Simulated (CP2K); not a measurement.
# CH3BO3S (SMILES O=C(O)B(O)S): PM6

What is the vertical ionisation energy of CH3BO3S at PM6? 

Program for the calculation: CP2K 2026.2.

1 further run of the same task is left out (it didn't finish).

## 1. The structure to begin with

CH3BO3S has 9 atoms, charge 0, and is taken as a singlet. As SMILES, `O=C(O)B(O)S`. The shape is that of a GFN2-xTB optimisation. This is one conformer, not always the lowest.

Bond lengths: O1–C2 1.206 Å, C2–O3 1.343 Å, C2–B4 1.612 Å, B4–O5 1.324 Å, B4–S6 1.806 Å, O3–H7 0.974 Å, O5–H8 0.960 Å, S6–H9 1.335 Å. Angles: O1–C2–O3 121.3°, O1–C2–B4 125.6°, O3–C2–B4 113.1°, C2–B4–O5 118.2°, C2–B4–S6 116.7°, O5–B4–S6 125.1°, C2–O3–H7 110.1°, B4–O5–H8 120.9°, B4–S6–H9 97.6°.

## 2. The energy at PM6

Contents of molecule.xyz:

```xyz
9

O      0.683040    -1.920380     0.766520
C      0.751130    -0.882160     0.156070
O      1.887560    -0.503750    -0.451950
B     -0.441490     0.190230    -0.006650
O     -1.319230     0.006590    -0.981000
S     -0.488300     1.539980     1.192590
H      2.578480    -1.177300    -0.319340
H     -2.059670     0.606390    -1.096360
H     -1.591510     2.140400     0.740130
```

Contents of molecule.inp:

```
&GLOBAL
 PROJECT molecule
 RUN_TYPE ENERGY
 PRINT_LEVEL MEDIUM
&END GLOBAL
&FORCE_EVAL
 METHOD QUICKSTEP
 &DFT
  &QS
   METHOD PM6
   EPS_DEFAULT 1.0E-10
   &SE
    &COULOMB
     CUTOFF [angstrom] 50
     RC_RANGE [angstrom] 0
    &END COULOMB
    &EXCHANGE
     CUTOFF [angstrom] 50
     RC_RANGE [angstrom] 0
    &END EXCHANGE
   &END SE
  &END QS
  &POISSON
   PERIODIC NONE
   POISSON_SOLVER ANALYTIC
  &END POISSON
  ! SCF settings
  &SCF
   SCF_GUESS ATOMIC
   EPS_SCF 1.0E-06
   MAX_SCF 80
   ADDED_MOS 8
   &DIAGONALIZATION
    ALGORITHM STANDARD
   &END DIAGONALIZATION
   &MIXING
    METHOD DIRECT_P_MIXING
    ALPHA 0.4
   &END MIXING
  &END SCF
  &PRINT
   &MOMENTS
    PERIODIC F
    REFERENCE COM
    MAX_MOMENT 1
   &END MOMENTS
   &MO ON
    ENERGIES T
    OCCUPATION_NUMBERS T
    NDIGITS 6
    &EACH
     QS_SCF 0
    &END EACH
    ADD_LAST NUMERIC
   &END MO
   &HIRSHFELD OFF
   &END HIRSHFELD
  &END PRINT
 &END DFT
 &SUBSYS
  &CELL
   ABC 14.6 14.1 12.3
   PERIODIC NONE
  &END CELL
  &TOPOLOGY
   COORD_FILE_NAME molecule.xyz
   COORD_FILE_FORMAT XYZ
   &CENTER_COORDINATES
   &END CENTER_COORDINATES
  &END TOPOLOGY
 &END SUBSYS
&END FORCE_EVAL
```

On the command line:

```
$ OMP_NUM_THREADS=1 cp2k.psmp molecule.inp > molecule.out
```

Log:

```text
CP2K| version string:                                       CP2K version 2026.2
[...]
 GLOBAL| Method name                                                        CP2K
[...]
 GLOBAL| Run type                                                         ENERGY
[...]
                             - Atoms:                                          9
[...]
                             - Spherical basis functions:                     32
[...]
 Number of electrons:                                                         34
[...]
     1 P_Mix/Diag. 0.40E+00    0.0     0.76383443       -39.6115373275 -3.96E+01
[...]
    20 DIIS/Diag.  0.26E-06    0.0     0.00000079       -46.6704753892 -5.66E-12
  *** SCF run converged in    20 steps ***
  Core-core repulsion energy [eV]:                           2589.76667091994659
  Core Hamiltonian energy [eV]:                             -2098.18292470232427
  Two-electron integral energy [eV]:                        -3523.10393360255375
  Electronic energy [eV]:                                   -3859.73489150360047
  Total energy [eV]:                                        -1269.96822058365433
  Atomic reference energy [eV]:                              1262.30442403827260
  Heat of formation [kcal/mol]:                              -176.73136081111153
[...]
 SE_DIPOLE| Moment [Debye]          1.82124184      -2.52244371       1.44960968
 SE_DIPOLE| Derivative [a.u.]       0.00000000       0.00000000       0.00000000
 ENERGY| Total FORCE_EVAL ( QS ) energy [hartree]            -46.670475389206231
[...]
```

Wall time 0.22 s (1 thread of Arm Neoverse V2, shared host).

## 3. The doublet cation at the same level

molecule.xyz is that of step 2.

Contents of molecule.inp:

```
&FORCE_EVAL
  METHOD QS
  &DFT
    CHARGE 1
    MULTIPLICITY 2
    SPIN_POLARIZED T
    &QS
      METHOD PM6
      EPS_DEFAULT 1.0E-10
      &SE
        &COULOMB
          CUTOFF [angstrom] 50
          RC_RANGE [angstrom] 0
        &END COULOMB
        &EXCHANGE
          CUTOFF [angstrom] 50
          RC_RANGE [angstrom] 0
        &END EXCHANGE
      &END SE
    &END QS
    &POISSON
      PERIODIC NONE
      POISSON_SOLVER ANALYTIC
    &END POISSON
    &SCF
      SCF_GUESS ATOMIC
      EPS_SCF 1.0E-06
      MAX_SCF 100
      ADDED_MOS 4
      &DIAGONALIZATION
        ALGORITHM STANDARD
      &END DIAGONALIZATION
      &MIXING
        METHOD DIRECT_P_MIXING
        ALPHA 0.4
      &END MIXING
    &END SCF
    &PRINT
      &MOMENTS
        PERIODIC F
        REFERENCE COM
        MAX_MOMENT 1
      &END MOMENTS
      &MO ON
        ENERGIES T
        OCCUPATION_NUMBERS T
        NDIGITS 6
        &EACH
          QS_SCF 0
        &END EACH
        ADD_LAST NUMERIC
      &END MO
      &HIRSHFELD OFF
      &END HIRSHFELD
    &END PRINT
  &END DFT
  &SUBSYS
    &CELL
      ABC [angstrom] 14.6 14.1 12.3
      PERIODIC NONE
    &END CELL
    &TOPOLOGY
      COORD_FILE_NAME molecule.xyz
      COORD_FILE_FORMAT XYZ
      &CENTER_COORDINATES
      &END CENTER_COORDINATES
    &END TOPOLOGY
  &END SUBSYS
&END FORCE_EVAL

&GLOBAL
  PROJECT molecule
  RUN_TYPE ENERGY
  PRINT_LEVEL MEDIUM
&END GLOBAL
```

On the command line:

```
$ OMP_NUM_THREADS=1 cp2k.psmp -i molecule.inp -o molecule.out
```

Log:

```text
CP2K| version string:                                       CP2K version 2026.2
[...]
 GLOBAL| Method name                                                        CP2K
[...]
 GLOBAL| Run type                                                         ENERGY
[...]
                             - Atoms:                                          9
[...]
                             - Spherical basis functions:                     32
[...]
 Number of electrons:                                                         17
[...]
     1 P_Mix/Diag. 0.40E+00    0.0     0.37939611       -39.1616927525 -3.92E+01
[...]
    25 DIIS/Diag.  0.16E-06    0.0     0.00000068       -46.3148539562 -6.25E-12
  *** SCF run converged in    25 steps ***
  Core-core repulsion energy [eV]:                           2589.76667091994659
  Core Hamiltonian energy [eV]:                             -2052.67518623683009
  Two-electron integral energy [eV]:                        -3594.76550788929126
  Electronic energy [eV]:                                   -3850.05794018147571
  Total energy [eV]:                                        -1260.29126926152890
  Atomic reference energy [eV]:                              1262.30442403827260
  Heat of formation [kcal/mol]:                                46.42445570031233
[...]
 SE_DIPOLE| Moment [Debye]          4.01937281      -7.35713749      -1.53308827
 SE_DIPOLE| Derivative [a.u.]       0.00000000       0.00000000       0.00000000
 ENERGY| Total FORCE_EVAL ( QS ) energy [hartree]            -46.314853956164200
[...]
```

It took 0.26 s on 1 thread of Arm Neoverse V2, shared host.

## 4. Results

Level: PM6.

```
                                          quantity            value
                     singlet CH3BO3S: total energy     -46.67048 Eh
                    singlet CH3BO3S: dipole moment           3.43 D
                      singlet CH3BO3S: HOMO energy        -10.05 eV
                      singlet CH3BO3S: LUMO energy         -0.77 eV
                    singlet CH3BO3S: HOMO–LUMO gap          9.27 eV
                singlet CH3BO3S: heat of formation  -176.7 kcal/mol
                      doublet cation: total energy     -46.31485 Eh
doublet cation: HOMO energy (highest over α and β)        -15.10 eV
 doublet cation: LUMO energy (lowest over α and β)         -9.27 eV
                 doublet cation: heat of formation    46.4 kcal/mol
vertical ionisation energy (to the doublet cation)         9.677 eV
```

What this shows: The vertical ionisation energy comes to 9.68 eV (934 kJ/mol).
